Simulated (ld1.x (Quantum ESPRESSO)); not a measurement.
**Cerium: generating and testing a TM potential**

Do these settings give a usable potential? It is generated, then checked for transferability, scattering, ghosts and hardness.

Program: ld1.x (Quantum ESPRESSO) 7.5. Reference atom: PBEsol, scalar-relativistic, spherical and spin-unpolarised. All values are calculated.

## (1) Starting point

Typed settings, in words:

* element: cerium (Ce, Z = 58)
* type: norm-conserving Troullier–Martins (Kleinman–Bylander form)
* frozen core: [Xe]
* valence charge: 4
* reference configuration: 4f1 5d1 6s0.5 6p0 (charge +1.5)
* partial waves: 6s (bound): rc 3.45 bohr; 6p (bound, empty): rc 3.50 bohr; 5d (bound): rc 2.45 bohr; 4f (bound): rc 1.70 bohr
* local potential: the f channel
* core correction: not asked for

The nodes and maxima of the atom's own shells, from an earlier all-electron run, set the scale for the radii.

All-electron outer shells of the reference configuration (PBEsol, scalar-relativistic, ld1.x):

```
shell  level (eV)  outermost node (bohr)  outermost maximum (bohr)
   5s      -49.86                   0.75                      1.37
   5p      -32.43                   0.81                      1.55
   4f      -14.67                      –                      0.71
   5d      -11.62                   0.92                      2.10
   6s      -11.02                   1.80                      3.45
   6p       -7.64                   2.10                      4.22
```

## (2) Generation

Contents of Ce.in:

```
 &input
   title='Ce', zed=58., rel=1, dft='PBESOL', iswitch=3,
   config='[Xe] 4f1 5d1 6s0.5 6p0',
   nld=4, rlderiv=3.80, eminld=-3.0, emaxld=5.0, deld=0.02
 /
 &inputp
   pseudotype=2, tm=.true., lloc=3,
   nlcc=.false.,
   file_pseudopw='Ce.UPF', file_wfcaegen='ae.wfc', file_wfcncgen='nc.wfc', file_beta='beta', file_chi='chi'
 /
4
6S  1  0   0.50   0.00  3.45  3.45  0.0
6P  2  1   0.00   0.00  3.50  3.50  0.0
5D  3  2   1.00   0.00  2.45  2.45  0.0
4F  4  3   1.00   0.00  1.70  1.70  0.0
 &test
   configts(1)='4f1 5d1 6s0.5 6p0'
 /
```

On the command line:

```console
$ ld1.x < Ce.in > Ce.out
```

The output, Ce.out (without the banner and most projector matrices):

```text
     Program LD1 v.7.5
     --------------------------- All-electron run ----------------------------

     Ce
     scalar relativistic calculation

     atomic number is 58.00
     dft =PBESOL   lsd =0 sic =0 latt =0  beta=0.20 tr2=1.0E-14
     Exchange-correlation= PBESOL
                           (   1   4  10   8   0   0   0)
     mesh =1255 r(mesh) = 100.94310 a.u. xmin = -7.00 dx = 0.01250
     1 Ry =  13.60569312 eV, c = 137.03599908

     n l     nl                  e(Ry)          e(Ha)          e(eV)
     1 0     1S 1( 2.00)     -2959.2191     -1479.6096    -40262.2270
     2 0     2S 1( 2.00)      -474.4109      -237.2054     -6454.6885
     2 1     2P 1( 6.00)      -425.0077      -212.5038     -5782.5238
     3 0     3S 1( 2.00)      -102.6774       -51.3387     -1396.9966
     3 1     3P 1( 6.00)       -86.9678       -43.4839     -1183.2566
     4 0     4S 1( 2.00)       -21.3062       -10.6531      -289.8858
     4 1     4P 1( 6.00)       -16.1771        -8.0885      -220.1005
     3 2     3D 1(10.00)       -64.6407       -32.3204      -879.4818
     5 0     5S 1( 2.00)        -3.6646        -1.8323       -49.8600
     5 1     5P 1( 6.00)        -2.3839        -1.1919       -32.4342
     4 2     4D 1(10.00)        -8.7964        -4.3982      -119.6817
     4 3     4F 1( 1.00)        -1.0783        -0.5391       -14.6710
     5 2     5D 1( 1.00)        -0.8540        -0.4270       -11.6191
     6 0     6S 1( 0.50)        -0.8102        -0.4051       -11.0239
     6 1     6P 1( 0.00)        -0.5612        -0.2806        -7.6360

     final scf error:  2.4E-15 reached in  28 iterations

     Etot =  -17713.391887 Ry,   -8856.695943 Ha, -241002.974182 eV

     Ekin =   18774.069463 Ry,    9387.034732 Ha,  255434.227788 eV
     Encl =  -42876.915068 Ry,  -21438.457534 Ha, -583370.148472 eV
     Eh   =    6800.654326 Ry,    3400.327163 Ha,   92527.615795 eV
     Exc  =    -411.200609 Ry,    -205.600304 Ha,   -5594.669293 eV

     normalization and overlap integrals

     s(1S/1S) =  1.000000  <r> =   0.0246  <r2> =    0.0008  r(max) =   0.0158
     s(2S/2S) =  1.000000  <r> =   0.1052  <r2> =    0.0131  r(max) =   0.0887
     s(2P/2P) =  1.000000  <r> =   0.0924  <r2> =    0.0104  r(max) =   0.0717
     s(3S/3S) =  1.000000  <r> =   0.2788  <r2> =    0.0888  r(max) =   0.2534
     s(3P/3P) =  1.000000  <r> =   0.2768  <r2> =    0.0888  r(max) =   0.2502
     s(4S/4S) =  1.000000  <r> =   0.6375  <r2> =    0.4584  r(max) =   0.5928
     s(4P/4P) =  1.000000  <r> =   0.6750  <r2> =    0.5179  r(max) =   0.6154
     s(3D/3D) =  1.000000  <r> =   0.2537  <r2> =    0.0758  r(max) =   0.2049
     s(5S/5S) =  1.000000  <r> =   1.5152  <r2> =    2.5779  r(max) =   1.3697
     s(5P/5P) =  1.000000  <r> =   1.7508  <r2> =    3.4670  r(max) =   1.5520
     s(4D/4D) =  1.000000  <r> =   0.7445  <r2> =    0.6427  r(max) =   0.6551
     s(4F/4F) =  1.000000  <r> =   1.0920  <r2> =    1.5650  r(max) =   0.7061
     s(5D/5D) =  1.000000  <r> =   2.6151  <r2> =    7.9619  r(max) =   2.0950
     s(6S/6S) =  1.000000  <r> =   3.8188  <r2> =   16.3099  r(max) =   3.4541
     s(6P/6P) =  1.000000  <r> =   4.6942  <r2> =   24.6588  r(max) =   4.2188

     ------------------------ End of All-electron run ------------------------

     --------------------- Generating NC pseudopotential ---------------------

      Generating local pot.: lloc=3, matching radius rcloc =   1.7000

      Wfc   6S  rcut= 3.454  Using Troullier-Martins method

      Wfc   6P  rcut= 3.542  Using Troullier-Martins method

      Wfc   5D  rcut= 2.434  Using Troullier-Martins method

     ------------------- End of pseudopotential generation -------------------

     [... the all-electron block is printed once more ...]


     Computing logarithmic derivative in   3.79364
     Message from routine run_pseudo:
     Warning: convergence not achieved
     Computing logarithmic derivative in   3.79364
     Computing the partial wave expansion
     R is outside the sphere for l=    0 j= 0.00
     R is outside the sphere for l=    1 j= 0.00
     R is outside the sphere for l=    2 j= 0.00
       no projector for channel:   3

     ---------------------- Testing the pseudopotential ----------------------

     Ce
     scalar relativistic calculation

     atomic number is 58.00   valence charge is  4.00
     dft =PBESOL   lsd =0 sic =0 latt =0  beta=0.20 tr2=1.0E-14
     mesh =1255 r(mesh) = 100.94310 xmin = -7.00 dx = 0.01250

     n l     nl             e AE (Ry)        e PS (Ry)    De AE-PS (Ry)
     4 3     4F   1( 1.00)       -1.07830       -1.07830       -0.00000
     3 2     5D   1( 1.00)       -0.85399       -0.85399       -0.00000
     1 0     6S   1( 0.50)       -0.81024       -0.81024        0.00000
     2 1     6P   1( 0.00)       -0.56124       -0.56124       -0.00000

     eps = 4.5E-10  iter =201

     Etot =  -17713.391887 Ry,   -8856.695943 Ha, -241002.974182 eV
     Etotps =    -4.595052 Ry,      -2.297526 Ha,     -62.518868 eV

     Ekin =      19.546997 Ry,       9.773499 Ha,     265.950446 eV
     Encl =     -26.148167 Ry,     -13.074084 Ha,    -355.763943 eV
     Ehrt =       2.612245 Ry,       1.306122 Ha,      35.541399 eV
     Ecxc =      -1.214480 Ry,      -0.607240 Ha,     -16.523846 eV
     Epseu=       0.608354 Ry,       0.304177 Ha,       8.277076 eV

     ---------------------- End of pseudopotential test ----------------------
```

It took 3.5 s on 1 thread, shared host. This counts the later configuration tests of the new file too.

All-electron and pseudo partial waves u(r) = r·R(r), from the program's wave files:

```csv
r (bohr),6p AE,6p PS,6s AE,6s PS
0.175,-0.1007,0.0035,-0.1166,0.0110
0.350,0.0455,0.0136,0.0650,0.0226
0.525,0.1615,0.0293,0.1925,0.0355
0.700,0.0748,0.0491,0.0388,0.0503
0.875,-0.0756,0.0712,-0.1627,0.0678
1.050,-0.1964,0.0938,-0.2858,0.0888
1.225,-0.2594,0.1155,-0.3106,0.1142
1.400,-0.2670,0.1354,-0.2583,0.1449
1.575,-0.2320,0.1537,-0.1582,0.1816
1.750,-0.1685,0.1711,-0.0355,0.2245
1.925,-0.0887,0.1888,0.0916,0.2732
2.100,-0.0019,0.2086,0.2113,0.3268
2.275,0.0852,0.2321,0.3170,0.3828
2.450,0.1682,0.2606,0.4056,0.4384
2.625,0.2442,0.2950,0.4762,0.4899
2.800,0.3116,0.3346,0.5295,0.5340
2.975,0.3698,0.3776,0.5670,0.5680
3.150,0.4186,0.4202,0.5904,0.5905
3.325,0.4584,0.4585,0.6018,0.6018
3.500,0.4893,0.4893,0.6030,0.6030
3.675,0.5122,0.5122,0.5957,0.5957
3.850,0.5277,0.5277,0.5817,0.5817
4.025,0.5365,0.5365,0.5623,0.5623
4.200,0.5394,0.5394,0.5388,0.5388
4.375,0.5372,0.5372,0.5125,0.5125
4.550,0.5305,0.5305,0.4842,0.4842
```

(Part 1 of 2 ends here.)
